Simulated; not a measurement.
**ZnNi: elastic constants**

Computed with an electronic-structure code (DFT PBE, scalar-relativistic, plane waves, PAW, unless a step's input says otherwise).

## (1) The structure to begin with

Symmetry: P4/mmm, No. 123, tetragonal system. Conventional cell: a = 2.713 Å, b = 2.713 Å, c = 3.280 Å, α = 90.00°, β = 90.00°, γ = 90.00°. Zn (site symmetry 4/mmm) has 8 Ni at 2.52 Å and 4 Zn at 2.71 Å as nearest neighbours. Around Ni (site symmetry 4/mmm) lie 8 Zn at 2.52 Å and 4 Ni at 2.71 Å.

Structure file:

```cif
data_structure
_symmetry_space_group_name_H-M 'P4/mmm'
_symmetry_Int_Tables_number 123
_cell_length_a 2.7134
_cell_length_b 2.7134
_cell_length_c 3.2796
_cell_angle_alpha 90.000
_cell_angle_beta 90.000
_cell_angle_gamma 90.000
_cell_volume 24.15
loop_
_atom_site_label
_atom_site_type_symbol
_atom_site_symmetry_multiplicity
_atom_site_Wyckoff_symbol
_atom_site_fract_x
_atom_site_fract_y
_atom_site_fract_z
_atom_site_occupancy
Zn1 Zn 1 d 0.50000 0.50000 0.50000 1
Ni1 Ni 1 a 0.00000 0.00000 0.00000 1
```

This cell was relaxed beforehand with the same method: volume 12.07 Å³/atom, gap on the mesh none (metal).

## (2) Relaxing to 0.001 eV/Å, with the smearing for a metal

Response runs need a geometry at rest under their own mesh and occupations; hence this stricter relaxation.

Input file input.yaml:

```yaml
crystal:
  lattice:
    - [2.7134434825, 0.0, 0.0]
    - [0.0, 2.7134434825, 0.0]
    - [0.0, 0.0, 3.2795750566]
  atoms:
    - { symbol: Zn, position: [0.5, 0.5, 0.5] }
    - { symbol: Ni, position: [0.0, 0.0, 0.0] }
basis:
  ecutwfc: 420
kpoints:
  mp_grid: { grid: [16, 16, 14] }
hamiltonian:
  xc: pbe
scf:
  occupations: { method: fermi_dirac, width: 0.15 }
output:
  forces: true
  stress: true
  eigenvalues: true
  write_density: true
  write_potential: true
  elf: true
  volumetric_format: npy
relax:
  adjacent_minimum: "off"
  f_tol: 0.001
  max_steps: 60
  cell: { stress_tol: 0.01 }
```

Command:

```sh
dft run input.yaml --threads 1 --pin off --max-ram 2560MiB --backend cpu --events-out ev --progress --plain --runs-dir out
```

**Question.** How long does this run take on 1 thread of an Arm CPU, shared host, and how much memory does it need?

About 1.9 min, with a peak of 0.45 GiB.
